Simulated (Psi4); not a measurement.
# UB3LYP/def2-SVPD run of GeH2ClO (SMILES [O][GeH2][Cl])

What is the vertical electron affinity of GeH2ClO at UB3LYP/def2-SVPD? 

The calculation is run with Psi4 1.11.

1 further run of the same task is left out (it didn't finish). Runs told in other sessions of the task aren't counted.

## Step 1: The structure to begin with

GeH2ClO: 5 atoms, total charge 0, spin state doublet. As SMILES, `[O][GeH2][Cl]`. Geometry: relaxed at PBE0-D4/def2-TZVP.

Bond lengths: O1–Ge2 1.781 Å, Ge2–Cl3 2.144 Å, Ge2–H4 1.531 Å, Ge2–H5 1.531 Å. Angles: O1–Ge2–Cl3 110.8°, O1–Ge2–H4 106.5°, O1–Ge2–H5 106.5°, Cl3–Ge2–H4 108.2°, Cl3–Ge2–H5 108.2°, H4–Ge2–H5 116.7°.

## Step 2: The energy at UB3LYP/def2-SVPD

input.in

```
memory 2.2 GB

molecule mol {
  0 2
  O     -0.272400    -0.591800     1.625500
  Ge     0.123700    -0.081200    -0.034500
  Cl    -1.347100     1.290100    -0.778900
  H      0.081000    -1.343800    -0.899000
  H      1.464600     0.653000     0.045400
  symmetry c1
}

set basis def2-SVPD
set reference uks
set puream true
set e_convergence 1e-09
set d_convergence 1e-08
set scf_type pk
set dft_radial_points 99
set dft_spherical_points 590
set maxiter 100

E, wfn = energy("b3lyp", return_wfn=True)
oeprop(wfn, "LOWDIN_CHARGES", "DIPOLE", "MULLIKEN_CHARGES", title="B3LYP")
```

On the command line:

```sh
$ psi4 -n 1 input.in input.out
```

input.out:

```text
[...]
  Running in c1 symmetry.
[...]
  Nuclear repulsion =  264.047620248749411
[...]
  Multiplicity = 2
[...]
  Nalpha       = 30
  Nbeta        = 29
[...]
    Number of basis functions: 104
[...]
   @UKS iter   1: -2611.41692826405915   -1.66598e+00   2.45447e-02 ADIIS/DIIS
[...]
   @UKS iter  16: -2613.20867515839200   -1.31877e-11   6.25976e-09 DIIS
[...]
   @S^2 Observed:                7.541702648E-01
[...]
    Orbital Energies [Eh]
    ---------------------
    Alpha Occupied:
       1A   -398.772108     2A   -101.520182     3A    -49.834736
       4A    -44.369500     5A    -44.369124     6A    -44.368569
       7A    -19.215281     8A     -9.472179     9A     -7.239085
      10A     -7.232540    11A     -7.232236    12A     -6.285883
      13A     -4.461304    14A     -4.459742    15A     -4.457191
      16A     -1.288072    17A     -1.284303    18A     -1.281301
      19A     -1.279642    20A     -1.279483    21A     -0.980392
      22A     -0.832374    23A     -0.575192    24A     -0.453446
      25A     -0.415545    26A     -0.414340    27A     -0.387591
      28A     -0.351962    29A     -0.336648    30A     -0.330364
    Alpha Virtual:
[...]
  @UKS Final Energy: -2613.20867515839200
   => Energetics <=
    Nuclear Repulsion Energy =            264.0476202487494106
    One-Electron Energy =               -4159.2881694077905195
    Two-Electron Energy =                1375.9013977184351916
    DFT Exchange-Correlation Energy =     -93.8695237177857393
    Empirical Dispersion Energy =           0.0000000000000000
    VV10 Nonlocal Energy =                  0.0000000000000000
    Total Energy =                      -2613.2086751583915429
  UHF NO Occupations:
  HONO-2 :   28  A 1.9994511
  HONO-1 :   29  A 1.9993527
[...]
 Multipole Moments:
 ------------------------------------------------------------------------------------
     Multipole            Electronic (a.u.)      Nuclear  (a.u.)        Total (a.u.)
 ------------------------------------------------------------------------------------
 L = 1.  Multiply by 2.5417464519 to convert [e a0] to [Debye]
 Dipole X            :          1.8824791           -1.1800896            0.7023895
 Dipole Y            :         -1.0865869            0.8482108           -0.2383762
 Dipole Z            :         -0.4612439           -0.0640067           -0.5252507
 Magnitude           :                                                    0.9088798
[...]
  Mulliken Charges: (a.u.)
   Center  Symbol    Alpha    Beta     Spin     Total
       1     O     4.80583  3.82347  0.98236 -0.62931
       2    GE    15.46684 15.54129 -0.07445  0.99187
       3    CL     8.73600  8.74055 -0.00455 -0.47655
       4     H     0.49566  0.44734  0.04831  0.05700
       5     H     0.49567  0.44735  0.04833  0.05698
   Total alpha = 30.00000, Total beta = 29.00000, Total charge =  0.00000
  Lowdin Charges: (a.u.)
   Center  Symbol    Alpha    Beta     Spin     Total
       1     O     4.67221  3.74777  0.92444 -0.41998
[...]
```

Run time: 31 s. Hardware: 1 thread of AMD EPYC 7R43 (Zen 3), shared host; peak memory 0.81 GiB.

## Step 3: The singlet anion: energy and forces at B3LYP/def2-SVPD

clgeh2o.xyz

```xyz
5
ClGeH2O
O     -0.272400    -0.591800     1.625500
Ge     0.123700    -0.081200    -0.034500
Cl    -1.347100     1.290100    -0.778900
H      0.081000    -1.343800    -0.899000
H      1.464600     0.653000     0.045400
```

calc.py

```python
import psi4

psi4.set_memory('2200 MB')
psi4.set_num_threads(1)
psi4.set_output_file('run.log', False)

with open('clgeh2o.xyz') as f:
    atoms = ''.join(f.readlines()[2:])
mol = psi4.geometry('-1 1\n' + atoms + 'symmetry c1\nno_reorient\nno_com')

options = {'basis': 'def2-SVPD', 'reference': 'rks', 'puream': True, 'e_convergence': 1e-09, 'd_convergence': 1e-08, 'scf_type': 'pk', 'dft_radial_points': 99, 'dft_spherical_points': 590}
psi4.set_options(options)

e_tot = psi4.gradient("B3LYP")
print('gradient / Eh bohr^-1')
print(e_tot.np.round(6))
```

On the command line:

```sh
$ python calc.py
```

run.log:

```text
[...]
  Running in c1 symmetry.
[...]
  Nuclear repulsion =  264.047620248749411
[...]
  Multiplicity = 1
[...]
  Nalpha       = 30
  Nbeta        = 30
[...]
    Number of basis functions: 104
[...]
   @RKS iter   1: -2611.68536877975748   -1.93443e+00   2.44059e-02 ADIIS/DIIS
[...]
   @RKS iter  15: -2613.31778817036957   -2.72848e-12   1.52347e-09 DIIS
[...]
    Orbital Energies [Eh]
    ---------------------
    Doubly Occupied:
       1A   -398.534892     2A   -101.333296     3A    -49.597107
       4A    -44.132601     5A    -44.131167     6A    -44.130658
       7A    -18.860530     8A     -9.286273     9A     -7.052273
      10A     -7.046920    11A     -7.046903    12A     -6.048929
      13A     -4.226189    14A     -4.221156    15A     -4.219684
      16A     -1.049717    17A     -1.046582    18A     -1.046551
      19A     -1.042274    20A     -1.041032    21A     -0.653462
      22A     -0.616915    23A     -0.349892    24A     -0.211671
      25A     -0.207205    26A     -0.169003    27A     -0.147195
      28A     -0.095851    29A     -0.034897    30A     -0.027834
[...]
  @RKS Final Energy: -2613.31778817036957
   => Energetics <=
    Nuclear Repulsion Energy =            264.0476202487494106
    One-Electron Energy =               -4173.1189574656800687
    Two-Electron Energy =                1389.8390441655160430
    DFT Exchange-Correlation Energy =     -94.0854951189549524
    Empirical Dispersion Energy =           0.0000000000000000
    VV10 Nonlocal Energy =                  0.0000000000000000
    Total Energy =                      -2613.3177881703695675
[...]
 Multipole Moments:
 ------------------------------------------------------------------------------------
     Multipole            Electronic (a.u.)      Nuclear  (a.u.)        Total (a.u.)
 ------------------------------------------------------------------------------------
 L = 1.  Multiply by 2.5417464519 to convert [e a0] to [Debye]
 Dipole X            :         38.0477334          -36.9930897            1.0546438
 Dipole Y            :        -26.1506667           26.2824999            0.1318332
 Dipole Z            :          2.3706670           -4.1477599           -1.7770929
 Magnitude           :                                                    2.0706793
[...]
  -Total Gradient:
     Atom            X                  Y                   Z
    ------   -----------------  -----------------  -----------------
       1       -0.007152062921    -0.012266750740     0.036422751459
       2       -0.006356123452     0.044878970896    -0.085615961760
       3        0.024256637946    -0.026444654198     0.020377585975
       4       -0.002525060439     0.001050039852     0.016381391798
       5       -0.008249841204    -0.007216163652     0.012469938231
[...]
```

The script printed:

```text
gradient / Eh bohr^-1
[[-0.007152 -0.012267  0.036423]
 [-0.006356  0.044879 -0.085616]
 [ 0.024257 -0.026445  0.020378]
 [-0.002525  0.00105   0.016381]
 [-0.00825  -0.007216  0.01247 ]]
```

Run time: 26 s. Hardware: 1 thread of AMD EPYC 7R43 (Zen 3), shared host; peak memory 0.81 GiB.

## Step 4: What came out

At UB3LYP/def2-SVPD:

```
                                                            quantity           value
                                       doublet GeH2ClO: total energy  -2613.20868 Eh
                                      doublet GeH2ClO: dipole moment          2.31 D
                 doublet GeH2ClO: HOMO energy (highest over α and β)        -8.88 eV
                  doublet GeH2ClO: LUMO energy (lowest over α and β)        -5.35 eV
                                               doublet GeH2ClO: ⟨S²⟩           0.754
                                         singlet anion: total energy  -2613.31779 Eh
                                          singlet anion: HOMO energy        -0.76 eV
                                          singlet anion: LUMO energy         4.06 eV
singlet anion: HOMO–LUMO gap (to an unbound level, set by the basis)         4.82 eV
                             singlet anion: largest force on an atom      4.981 eV/Å
                   vertical electron affinity (to the singlet anion)        2.969 eV
```

In words: At fixed nuclei the extra electron is bound by 2.97 eV (286 kJ/mol).
